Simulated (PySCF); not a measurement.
# C4H9Ga: NMR shifts at several levels of theory

How much do the NMR shifts of C4H9Ga (`[GaH2][CH]1CCC1`) depend on the level of theory, and what does each level cost?

The runs use PySCF 2.14.0, with density-fitted response routines of our own; the level of theory stands in each step. All values are computed, except where a source is named. Atoms are numbered from 0 throughout.

1 further run of the same task is left out (for a known fault of the program). Runs told in other sessions of the task aren't counted.

## (1) Starting geometry

14 atoms, charge 0, multiplicity 1; geometry from: PBE0-D3(BJ)/def2-SVP.

Bonds of the start (Å): Ga0–C1 1.98, C1–C2 1.55, C2–C3 1.54, C3–C4 1.54, C4–C1 1.55, Ga0–H5 1.58, Ga0–H6 1.58, C1–H7 1.11, C2–H8 1.10, C2–H9 1.10, C3–H10 1.10, C3–H11 1.10, C4–H12 1.10, C4–H13 1.10.

## (2) Nuclear shieldings: PBE0/6-31G*

Job settings and geometry (Å):

```
{"job": {"kind": "nmr", "xc": "PBE0", "basis": "6-31G*", "pop": true}, "charge": 0, "multiplicity": 1}
Ga     2.023370     0.459662     0.586583
C      0.213175    -0.328121     0.683269
C     -0.270845    -1.096594    -0.571024
C     -1.051257     0.165300    -0.982322
C     -0.968970     0.651213     0.476403
H      3.198064    -0.326689    -0.114073
H      2.305494     1.867389     1.241243
H      0.193802    -0.902701     1.629200
H     -0.955565    -1.918650    -0.303379
H      0.475909    -1.496656    -1.275931
H     -2.046963     0.037917    -1.433586
H     -0.452752     0.805783    -1.652380
H     -0.810805     1.727013     0.655842
H     -1.857558     0.340376     1.050607
```

With the program's defaults for keys left out, this is: GIAO PBE0/6-31G* NMR shielding, non-relativistic, gas phase.

Run with:

```bash
$ OMP_NUM_THREADS=1 python probes_run.py task.json out
```

One launch serves the whole session: the jobs run in the order shown.

The log of the run:

```text
coarse grid: 50384 points
cycle   1  E = -2081.8508757230  dE = -1.139e-01  |g| = 5.668e-01  |ddm| = 3.297e+00
cycle   2  E = -2081.8097474438  dE =  4.113e-02  |g| = 7.549e-01  |ddm| = 1.137e+00
cycle   3  E = -2081.9081265996  dE = -9.838e-02  |g| = 3.660e-02  |ddm| = 6.751e-01
cycle   4  E = -2081.9083809175  dE = -2.543e-04  |g| = 2.264e-02  |ddm| = 6.144e-02
cycle   5  E = -2081.9084879274  dE = -1.070e-04  |g| = 4.301e-03  |ddm| = 2.324e-02
cycle   6  E = -2081.9084924101  dE = -4.483e-06  |g| = 3.149e-04  |ddm| = 4.482e-03
final grid: 106472 points
cycle   7  E = -2081.9085160268  dE = -3.414e-08  |g| = 3.204e-04  |ddm| = 1.599e-03
cycle   8  E = -2081.9085160184  dE =  8.424e-09  |g| = 3.737e-04  |ddm| = 5.984e-04
cycle   9  E = -2081.9085160528  dE = -3.443e-08  |g| = 2.270e-05  |ddm| = 3.150e-04
cycle  10  E = -2081.9085160530  dE = -1.151e-10  |g| = 6.540e-06  |ddm| = 2.938e-05
converged SCF energy = -2081.9085160530

GIAO shielding tensors (ppm)
atom      isotropic    diamagn.    paramagn.     s11        s22        s33       span
  0 Ga    1324.357    2641.482   -1317.125   1083.815   1355.833   1533.424    449.609
  1 C      159.975     238.252     -78.277    147.272    155.046    177.605     30.333
  2 C      165.180     245.775     -80.594    149.037    166.688    179.816     30.779
  3 C      166.459     247.695     -81.236    153.585    172.160    173.631     20.046
  4 C      165.264     245.779     -80.514    149.116    166.779    179.897     30.781
  5 H       24.714      28.132      -3.418     18.748     21.296     34.097     15.349
  6 H       24.723      28.135      -3.412     18.767     21.297     34.106     15.340
  7 H       30.614      28.245       2.369     27.081     28.515     36.245      9.164
  8 H       29.427      29.733      -0.306     26.936     27.215     34.132      7.196
  9 H       29.720      29.594       0.126     25.779     27.688     35.693      9.913
 10 H       30.155      29.497       0.658     26.536     26.828     37.102     10.566
 11 H       30.269      30.379      -0.109     28.253     28.331     34.224      5.970
 12 H       29.724      29.611       0.113     25.786     27.699     35.686      9.901
 13 H       29.428      29.738      -0.309     26.921     27.221     34.143      7.221
```

It took 10 s on 1 thread of Arm Neoverse V1, shared host; peak memory 0.62 GiB.

The references, computed at this level on geometries of the same kind, shield at (ppm): 1H TMS 31.96, 13C TMS 194.1, 71Ga GaH4- 1880. Their shielding less the atom's gives the shift. The references are single molecules in the gas phase. Shifts against hydride references such as AlH4− lie on their own scale. Atoms listed in one row are averaged.

| atoms | environment | σ (ppm) | δ (ppm) |
| --- | --- | --- | --- |
| C1 | sp3 CH bonded to Ga | 160.0 | 34.2 |
| C2, C4 | sp3 CH2 in a ring | 165.2 | 28.9 |
| C3 | sp3 CH2 in a ring | 166.5 | 27.7 |
| H5, H6 | hydrogen on a Ga bonded to C | 24.72 | 7.24 |
| H8, H13 | hydrogen on an sp3 CH2 in a ring | 29.43 | 2.54 |
| H9, H12 | hydrogen on an sp3 CH2 in a ring | 29.72 | 2.24 |
| H10 | hydrogen on an sp3 CH2 in a ring | 30.16 | 1.81 |
| H11 | hydrogen on an sp3 CH2 in a ring | 30.27 | 1.69 |
| H7 | hydrogen on an sp3 CH bonded to Ga | 30.61 | 1.35 |
| Ga0 | Ga bonded to C, 2 H | 1324 | 556 |

Charges from the same density, by scheme (e):

| atoms | Mulliken | IAO | Hirshfeld | ESP fit |
| --- | --- | --- | --- | --- |
| Ga0 | -0.02 | 0.50 | 0.36 | 0.54 |
| C1 | -0.25 | -0.39 | -0.13 | -0.10 |
| C2, C4 | -0.32 | -0.25 | -0.06 | -0.26 |
| C3 | -0.35 | -0.25 | -0.06 | 0.05 |

Mayer bond orders: Ga0–C1 0.99, C1–C2 0.97, C2–C3 0.98, C3–C4 0.98, C4–C1 0.97.

Ring of atoms C1, C2, C3, C4: NICS(0) -1.7, NICS(1) -1.2, NICS(1)zz 3.9 ppm (means of both faces). The ring holds saturated atoms, so no π current runs round it: these values come from its σ bonds, any local π bonds and neighbouring rings, and say nothing of aromaticity.

## (3) Nuclear shieldings: PBE0/def2-SVP

The job, as its differences from that of step 2:

```diff
@@ -1,2 +1,2 @@
-{"job": {"kind": "nmr", "xc": "PBE0", "basis": "6-31G*", "pop": true}, "charge": 0, "multiplicity": 1}
+{"job": {"kind": "nmr", "xc": "PBE0", "basis": "def2-SVP", "pop": true}, "charge": 0, "multiplicity": 1}
 Ga     2.023370     0.459662     0.586583
```

With the program's defaults for keys left out, this is: GIAO PBE0/def2-SVP NMR shielding, non-relativistic, gas phase.

The log of the run:

```text
coarse grid: 50384 points
cycle   1  E = -2081.7823806223  dE = -1.599e-01  |g| = 5.301e-01  |ddm| = 3.698e+00
cycle   2  E = -2081.7487216101  dE =  3.366e-02  |g| = 6.921e-01  |ddm| = 1.073e+00
cycle   3  E = -2081.8332248133  dE = -8.450e-02  |g| = 4.209e-02  |ddm| = 6.468e-01
cycle   4  E = -2081.8335741887  dE = -3.494e-04  |g| = 2.434e-02  |ddm| = 7.509e-02
cycle   5  E = -2081.8336954611  dE = -1.213e-04  |g| = 4.079e-03  |ddm| = 2.695e-02
cycle   6  E = -2081.8336996208  dE = -4.160e-06  |g| = 4.131e-04  |ddm| = 5.407e-03
final grid: 106472 points
cycle   7  E = -2081.8337075746  dE = -2.960e-08  |g| = 4.674e-04  |ddm| = 3.433e-03
cycle   8  E = -2081.8337075496  dE =  2.505e-08  |g| = 5.676e-04  |ddm| = 9.676e-04
cycle   9  E = -2081.8337076287  dE = -7.912e-08  |g| = 2.077e-05  |ddm| = 5.426e-04
cycle  10  E = -2081.8337076288  dE = -1.205e-10  |g| = 5.010e-06  |ddm| = 3.452e-05
converged SCF energy = -2081.8337076288

GIAO shielding tensors (ppm)
atom      isotropic    diamagn.    paramagn.     s11        s22        s33       span
  0 Ga    1245.426    2637.194   -1391.768   1014.156   1218.870   1503.251    489.095
  1 C      162.785     245.137     -82.352    151.881    157.211    179.261     27.380
  2 C      167.097     246.337     -79.239    150.890    168.526    181.876     30.987
  3 C      168.357     248.296     -79.939    155.145    174.548    175.378     20.234
  4 C      167.180     246.342     -79.161    151.006    168.572    181.963     30.957
  5 H       24.631      28.182      -3.551     19.223     21.228     33.442     14.219
  6 H       24.641      28.187      -3.546     19.242     21.227     33.455     14.213
  7 H       30.115      29.623       0.493     26.597     28.018     35.730      9.133
  8 H       29.034      29.965      -0.931     26.530     26.621     33.950      7.421
  9 H       29.332      30.213      -0.881     25.250     27.241     35.503     10.253
 10 H       29.733      28.964       0.770     25.870     26.399     36.931     11.061
 11 H       29.918      31.226      -1.308     27.601     28.151     34.002      6.401
 12 H       29.335      30.235      -0.900     25.257     27.250     35.497     10.239
 13 H       29.035      29.975      -0.940     26.521     26.624     33.960      7.439
```

Wall time 12 s (1 thread of Arm Neoverse V1, shared host); peak memory 0.82 GiB.

Key values: δ C1 30.9, C2 26.6, C3 25.4, Ga0 574, H5 6.71, H8 2.31 ppm (means over like atoms).

## (4) NMR shieldings: PBE0/def2-TZVP

The job, as its differences from that of step 3:

```diff
@@ -1,2 +1,2 @@
-{"job": {"kind": "nmr", "xc": "PBE0", "basis": "def2-SVP", "pop": true}, "charge": 0, "multiplicity": 1}
+{"job": {"kind": "nmr", "xc": "PBE0", "basis": "def2-TZVP", "pop": true}, "charge": 0, "multiplicity": 1}
 Ga     2.023370     0.459662     0.586583
```

Method: GIAO PBE0/def2-TZVP NMR shielding, non-relativistic, gas phase.

The log of the run:

```text
coarse grid: 50384 points
cycle   1  E = -2082.1679612305  dE = -1.095e-01  |g| = 7.826e-01  |ddm| = 2.704e+00
cycle   2  E = -2082.0984066395  dE =  6.955e-02  |g| = 1.075e+00  |ddm| = 1.134e+00
cycle   3  E = -2082.2434666541  dE = -1.451e-01  |g| = 5.274e-02  |ddm| = 7.095e-01
cycle   4  E = -2082.2438959102  dE = -4.293e-04  |g| = 3.540e-02  |ddm| = 7.736e-02
cycle   5  E = -2082.2441657752  dE = -2.699e-04  |g| = 5.421e-03  |ddm| = 3.244e-02
cycle   6  E = -2082.2441726930  dE = -6.918e-06  |g| = 6.172e-04  |ddm| = 5.329e-03
final grid: 106472 points
cycle   7  E = -2082.2441746804  dE = -8.532e-08  |g| = 6.352e-04  |ddm| = 6.928e-03
cycle   8  E = -2082.2441746383  dE =  4.212e-08  |g| = 7.684e-04  |ddm| = 1.219e-03
cycle   9  E = -2082.2441747797  dE = -1.414e-07  |g| = 5.773e-05  |ddm| = 6.276e-04
cycle  10  E = -2082.2441747803  dE = -6.412e-10  |g| = 1.024e-05  |ddm| = 7.534e-05
converged SCF energy = -2082.2441747803

GIAO shielding tensors (ppm)
atom      isotropic    diamagn.    paramagn.     s11        s22        s33       span
  0 Ga    1121.195    2641.335   -1520.139    848.437   1112.223   1402.926    554.488
  1 C      152.384     238.781     -86.397    141.444    146.081    169.628     28.183
  2 C      156.736     243.124     -86.388    140.401    157.559    172.249     31.848
  3 C      158.800     244.228     -85.428    145.447    165.290    165.664     20.216
  4 C      156.825     243.131     -86.306    140.500    157.646    172.328     31.828
  5 H       24.754      27.780      -3.026     19.510     21.367     33.385     13.875
  6 H       24.764      27.784      -3.020     19.530     21.365     33.398     13.868
  7 H       30.008      28.965       1.044     26.832     28.042     35.150      8.317
  8 H       28.869      29.575      -0.706     26.353     26.772     33.482      7.129
  9 H       29.254      29.870      -0.616     25.423     27.273     35.066      9.643
 10 H       29.623      29.371       0.252     25.981     26.429     36.459     10.477
 11 H       29.763      30.322      -0.559     27.772     27.782     33.733      5.961
 12 H       29.256      29.889      -0.633     25.428     27.283     35.058      9.629
 13 H       28.871      29.582      -0.711     26.340     26.781     33.493      7.153
```

It took 29 s on 1 thread of Arm Neoverse V1, shared host; peak memory 1 GiB.

Key values: δ C1 34.3, C2 29.9, C3 27.9, Ga0 625, H5 6.72, H8 2.61 ppm (means over like atoms).

## (5) Nuclear shieldings: PBE0/cc-pVDZ

The job, as its differences from that of step 4:

```diff
@@ -1,2 +1,2 @@
-{"job": {"kind": "nmr", "xc": "PBE0", "basis": "def2-TZVP", "pop": true}, "charge": 0, "multiplicity": 1}
+{"job": {"kind": "nmr", "xc": "PBE0", "basis": "cc-pVDZ", "pop": true}, "charge": 0, "multiplicity": 1}
 Ga     2.023370     0.459662     0.586583
```

Method: GIAO PBE0/cc-pVDZ NMR shielding, non-relativistic, gas phase.

The log of the run:

```text
coarse grid: 50384 points
cycle   1  E = -2082.1233734236  dE = -8.445e-02  |g| = 3.833e-01  |ddm| = 6.714e+00
cycle   2  E = -2082.0993115918  dE =  2.406e-02  |g| = 4.920e-01  |ddm| = 1.837e+00
cycle   3  E = -2082.1644617852  dE = -6.515e-02  |g| = 4.988e-02  |ddm| = 9.642e-01
cycle   4  E = -2082.1650809522  dE = -6.192e-04  |g| = 1.393e-02  |ddm| = 1.264e-01
cycle   5  E = -2082.1651238581  dE = -4.291e-05  |g| = 5.595e-03  |ddm| = 4.370e-02
cycle   6  E = -2082.1651317289  dE = -7.871e-06  |g| = 9.747e-04  |ddm| = 1.009e-02
final grid: 106472 points
cycle   7  E = -2082.1651496497  dE =  6.906e-09  |g| = 1.068e-03  |ddm| = 5.277e-03
cycle   8  E = -2082.1651495062  dE =  1.435e-07  |g| = 1.304e-03  |ddm| = 4.298e-03
cycle   9  E = -2082.1651499389  dE = -4.327e-07  |g| = 8.448e-05  |ddm| = 2.202e-03
cycle  10  E = -2082.1651499407  dE = -1.839e-09  |g| = 1.303e-05  |ddm| = 2.504e-04
cycle  11  E = -2082.1651499407  dE = -3.865e-11  |g| = 3.568e-06  |ddm| = 2.807e-05
converged SCF energy = -2082.1651499407

GIAO shielding tensors (ppm)
atom      isotropic    diamagn.    paramagn.     s11        s22        s33       span
  0 Ga    1326.408    2638.946   -1312.537   1072.204   1315.683   1591.338    519.133
  1 C      160.922     240.113     -79.191    151.267    154.853    176.647     25.380
  2 C      166.594     245.215     -78.621    149.592    167.486    182.703     33.111
  3 C      168.121     246.305     -78.184    154.256    174.705    175.402     21.146
  4 C      166.679     245.211     -78.532    149.662    167.589    182.784     33.122
  5 H       24.502      28.358      -3.856     18.999     21.105     33.401     14.402
  6 H       24.511      28.359      -3.848     19.018     21.103     33.414     14.396
  7 H       29.823      29.163       0.659     26.506     27.904     35.058      8.553
  8 H       28.785      29.540      -0.755     26.302     26.587     33.467      7.165
  9 H       29.082      30.120      -1.038     25.143     27.118     34.986      9.843
 10 H       29.520      28.967       0.553     25.796     26.317     36.445     10.649
 11 H       29.699      30.764      -1.065     27.623     27.848     33.626      6.003
 12 H       29.085      30.137      -1.052     25.149     27.128     34.979      9.829
 13 H       28.787      29.550      -0.763     26.288     26.595     33.478      7.190
```

It took 14 s on 1 thread of Arm Neoverse V1, shared host; peak memory 0.73 GiB.

This run: δ C1 35.8, C2 30.1, C3 28.6, Ga0 566, H5 6.78, H8 2.50 ppm (means over like atoms).

(Part 1 of 2 ends here.)
